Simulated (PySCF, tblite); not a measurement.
# C2H11FOSSi2, a complex of two parts: infrared bands, interaction energy and NMR shifts, part 4 of 4

tblite 0.8.0 and PySCF 2.14.0. Atoms count from 0, parts from 1. Earlier steps stand in the parts before.

### Step 9. Counterpoise and decomposition: minimum 2 of the search, PBE0-D3(BJ)/def2-SVPD

Job settings and geometry (Å):

```
{"job": {"kind": "inter", "xc": "PBE0", "basis": "def2-SVPD", "disp": "d3bj"}, "charge": 0, "multiplicity": 1, "parts": [{"atoms": "0-14", "charge": 0, "multiplicity": 1}, {"atoms": "15-17", "charge": 0, "multiplicity": 1}]}
C     -0.402807     0.280351    -2.069337
Si    -0.788352     1.048844    -0.385016
F     -0.664835     2.664483    -0.576851
C      0.543765     0.664388     0.928223
O      0.412799    -0.585700     1.554693
Si     0.508145    -2.084571     0.966242
H      0.609527     0.521458    -2.389423
H     -1.081407     0.653731    -2.832285
H     -0.491578    -0.801432    -2.048776
H     -2.146717     0.866950     0.102694
H      0.498476     1.415662     1.724705
H      1.544723     0.735597     0.482954
H      1.741209    -2.291030     0.198113
H     -0.621686    -2.385568     0.075878
H      0.463112    -2.826589     2.214173
S      1.874466     3.214534    -2.986926
H      1.047118     3.423414    -1.973560
H      0.961936     3.576198    -3.879194
```

Level: PBE0-D3(BJ)/def2-SVPD interaction energy, counterpoise and uncorrected, gas phase.

Output:

```text
part 1, own basis, geometry of the cluster
coarse grid: 13176 points
cycle   1  E = -834.6484915948  dE =  3.503e-01  |g| = 7.921e-01  |ddm| = 4.747e+00
cycle   2  E = -834.4660054587  dE =  1.825e-01  |g| = 1.273e+00  |ddm| = 2.061e+00
cycle   3  E = -834.7665876854  dE = -3.006e-01  |g| = 1.035e-01  |ddm| = 1.231e+00
cycle   4  E = -834.7684748527  dE = -1.887e-03  |g| = 4.592e-02  |ddm| = 1.501e-01
cycle   5  E = -834.7689198985  dE = -4.450e-04  |g| = 1.051e-02  |ddm| = 5.310e-02
cycle   6  E = -834.7689364770  dE = -1.658e-05  |g| = 3.785e-03  |ddm| = 1.429e-02
cycle   7  E = -834.7689394861  dE = -3.009e-06  |g| = 3.375e-04  |ddm| = 4.066e-03
final grid: 117432 points
cycle   8  E = -834.8791437955  dE = -1.773e-05  |g| = 8.585e-03  |ddm| = 7.628e-02
cycle   9  E = -834.8791294675  dE =  1.433e-05  |g| = 1.219e-02  |ddm| = 1.960e-02
cycle  10  E = -834.8791590147  dE = -2.955e-05  |g| = 1.239e-03  |ddm| = 1.119e-02
cycle  11  E = -834.8791593586  dE = -3.439e-07  |g| = 9.880e-05  |ddm| = 1.328e-03
cycle  12  E = -834.8791593608  dE = -2.257e-09  |g| = 5.011e-05  |ddm| = 2.337e-04
cycle  13  E = -834.8791593613  dE = -4.482e-10  |g| = 2.102e-05  |ddm| = 7.700e-05
converged SCF energy = -834.8791593613

part 2, own basis, geometry of the cluster
coarse grid: 2864 points
cycle   1  E = -399.0853558580  dE = -7.232e-02  |g| = 1.459e-01  |ddm| = 1.401e+00
cycle   2  E = -399.0872297495  dE = -1.874e-03  |g| = 1.404e-01  |ddm| = 3.964e-01
cycle   3  E = -399.0935626620  dE = -6.333e-03  |g| = 3.798e-03  |ddm| = 1.947e-01
cycle   4  E = -399.0935662903  dE = -3.628e-06  |g| = 7.451e-04  |ddm| = 5.441e-03
final grid: 22496 points
cycle   5  E = -399.1282786579  dE = -4.056e-06  |g| = 2.833e-03  |ddm| = 2.234e-02
cycle   6  E = -399.1282790284  dE = -3.705e-07  |g| = 2.547e-03  |ddm| = 7.704e-03
cycle   7  E = -399.1282809887  dE = -1.960e-06  |g| = 8.531e-05  |ddm| = 3.726e-03
cycle   8  E = -399.1282809912  dE = -2.591e-09  |g| = 1.599e-05  |ddm| = 1.054e-04
cycle   9  E = -399.1282809913  dE = -9.595e-11  |g| = 1.416e-06  |ddm| = 1.683e-05
converged SCF energy = -399.1282809913

part 1, own basis, relaxed alone: E = -834.8789425666 (as before)

part 2, own basis, relaxed alone: E = -399.1283398416 (as before)

cluster
final grid: 139920 points
cycle   1  E = -1234.0106795678  dE = -2.988e-03  |g| = 1.312e-02  |ddm| = 8.763e-01
cycle   2  E = -1234.0107083996  dE = -2.883e-05  |g| = 1.146e-02  |ddm| = 5.679e-02
cycle   3  E = -1234.0107412581  dE = -3.286e-05  |g| = 2.970e-03  |ddm| = 1.689e-02
cycle   4  E = -1234.0107426612  dE = -1.403e-06  |g| = 9.418e-04  |ddm| = 3.509e-03
cycle   5  E = -1234.0107428571  dE = -1.959e-07  |g| = 2.326e-04  |ddm| = 1.522e-03
cycle   6  E = -1234.0107428702  dE = -1.317e-08  |g| = 5.817e-05  |ddm| = 4.442e-04
cycle   7  E = -1234.0107428711  dE = -8.890e-10  |g| = 1.475e-05  |ddm| = 8.668e-05
converged SCF energy = -1234.0107428711

part 1 in the basis of the cluster
final grid: 139920 points
cycle   1  E = -834.8797317393  dE = -5.677e-04  |g| = 1.356e-03  |ddm| = 6.039e-01
cycle   2  E = -834.8797324533  dE = -7.140e-07  |g| = 6.632e-04  |ddm| = 2.111e-02
cycle   3  E = -834.8797324817  dE = -2.833e-08  |g| = 5.391e-04  |ddm| = 1.270e-03
cycle   4  E = -834.8797325284  dE = -4.673e-08  |g| = 5.963e-05  |ddm| = 5.629e-04
cycle   5  E = -834.8797325292  dE = -7.653e-10  |g| = 8.862e-06  |ddm| = 1.109e-04
converged SCF energy = -834.8797325292

part 2 in the basis of the cluster
final grid: 139920 points
cycle   1  E = -399.1289369445  dE = -6.585e-04  |g| = 1.780e-03  |ddm| = 5.718e-01
cycle   2  E = -399.1289383224  dE = -1.378e-06  |g| = 4.696e-04  |ddm| = 2.540e-02
cycle   3  E = -399.1289383650  dE = -4.260e-08  |g| = 3.442e-04  |ddm| = 2.281e-03
cycle   4  E = -399.1289384033  dE = -3.823e-08  |g| = 1.939e-05  |ddm| = 6.161e-04
cycle   5  E = -399.1289384034  dE = -1.163e-10  |g| = 8.496e-06  |ddm| = 4.761e-05
converged SCF energy = -399.1289384034

Interaction energy (kcal/mol)
  counterpoise       -2.808
  uncorrected        -3.579
  dispersion part    -1.508
  deformation        -0.039
  binding            -2.847

Decomposition of the uncorrected value (kcal/mol)
  electrostatic      -3.734
  Pauli               3.578
  orbital            -1.915
  dispersion         -1.508

Charge of each part in the cluster: 0.005 -0.005
```

Run time: 90 s. Hardware: 1 thread of Arm Neoverse N1, shared host; peak memory 0.7 GiB.

In short: -2.81 kcal/mol with counterpoise, basis-set superposition error 0.77.

### Step 10. Comparing the runs

Energies in kcal/mol, with wall time:

| run | counterpoise | BSSE | electrostatic | Pauli | orbital | dispersion | time |
| --- | --- | --- | --- | --- | --- | --- | --- |
| PBE0-D3(BJ)/def2-SVPD | -3.38 | 0.90 | -5.94 | 7.56 | -3.96 | -1.94 | 2 min |
| r2SCAN-D4/def2-SVPD | -2.85 | 0.86 | -5.77 | 7.01 | -4.22 | -0.73 | 3.9 min |
| minimum 2 of the search, PBE0-D3(BJ)/def2-SVPD | -2.81 | 0.77 | -3.73 | 3.58 | -1.91 | -1.51 | 90 s |

### Step 11. Comparing the runs: NMR shifts

Shifts (ppm) of some atoms, chosen among heavy atoms and hydrogens apart, with basis size and wall time:

| run | C3 | H14 | H17 | Si1 | Si5 | F2 | O4 | functions | time |
| --- | --- | --- | --- | --- | --- | --- | --- | --- | --- |
| PBE0/pcSseg-1 | 58.6 | 4.92 | 3.01 | 18.5 | -33.9 | -210.4 | -14.8 | 195 | 81 s |
| WP04/6-31G* | 54.8 | 4.33 | 1.97 | 12.7 | -28.4 | -192.4 | -16.9 | 132 | 43 s |
| WP04/pcSseg-1 | 59.7 | 4.09 | 2.88 | 3.5 | -46.5 | -214.7 | -12.4 | 195 | 76 s |

### Step 12. Results

This closing draws on all 4 parts.

```
                                                   quantity                                                                 value
                                  binding energy (GFN2-xTB)                                                        -3.62 kcal/mol
                  strongest single infrared mode (GFN2-xTB)                                                             2212 cm⁻¹
   interaction energy, counterpoise (PBE0-D3(BJ)/def2-SVPD)                                                        -3.38 kcal/mol
                                        superposition error                                                         0.90 kcal/mol
                          binding energy (with deformation)                                                        -3.74 kcal/mol
            ΔG of binding, 298 K, 1 atm (xTB thermal terms)                                                         +6.4 kcal/mol
                     ¹³C shifts against TMS (PBE0/pcSseg-1)                                                         58.6, 1.7 ppm
                      ¹H shifts against TMS (PBE0/pcSseg-1)  5.32, 4.92, 4.88, 4.85, 4.22, 3.89, 3.01, 0.86, 0.68, 0.30, 0.29 ppm
                    ²⁹Si shifts against TMS (PBE0/pcSseg-1)                                                       18.5, -33.9 ppm
                   ¹⁹F shifts against CFCl3 (PBE0/pcSseg-1)                                                            -210.4 ppm
                     ¹⁷O shifts against H2O (PBE0/pcSseg-1)                                                             -14.8 ppm
                     ³³S shifts against CS2 (PBE0/pcSseg-1)                                                              -245 ppm
                            largest proton shift on binding                                                        H17, +2.23 ppm
range of the interaction energy over the runs of this table                                               -3.38 to -2.81 kcal/mol
                                   range of the shift of F2                                                  -214.7 to -192.4 ppm
```

In words: In the structure that the search hands on, at its xTB geometry, the leading contact, judged by the atoms' radii, is H17···O4 (hydrogen bond, 2.04 Å). At GFN2-xTB the lowest mode is imaginary (36i cm⁻¹), so the geometry is not a minimum there. Of the attraction, electrostatic 50 %, orbital 33 %, dispersion 16 %; Pauli repulsion takes back 7.56 kcal/mol. The terms sum to the uncorrected energy, so the orbital term holds the superposition error. The superposition error is 27 % of the corrected value, so this basis is small for the task. With harmonic xTB thermal terms the free energy of binding in the gas phase is about +6.4 kcal/mol; soft modes make that rough, and the xTB geometry has an imaginary mode. The geometry is that of tight binding, not a minimum at this level, so the binding values are rough. A part with a negative deformation was relaxed at another level. On binding (GIAO PBE0/pcSseg-1 NMR shielding, non-relativistic, gas phase), H17 moves most among the protons, 2.23 ppm downfield. The interaction energy runs from -3.38 (PBE0-D3(BJ)/def2-SVPD) to -2.81 kcal/mol (minimum 2 of the search, PBE0-D3(BJ)/def2-SVPD).
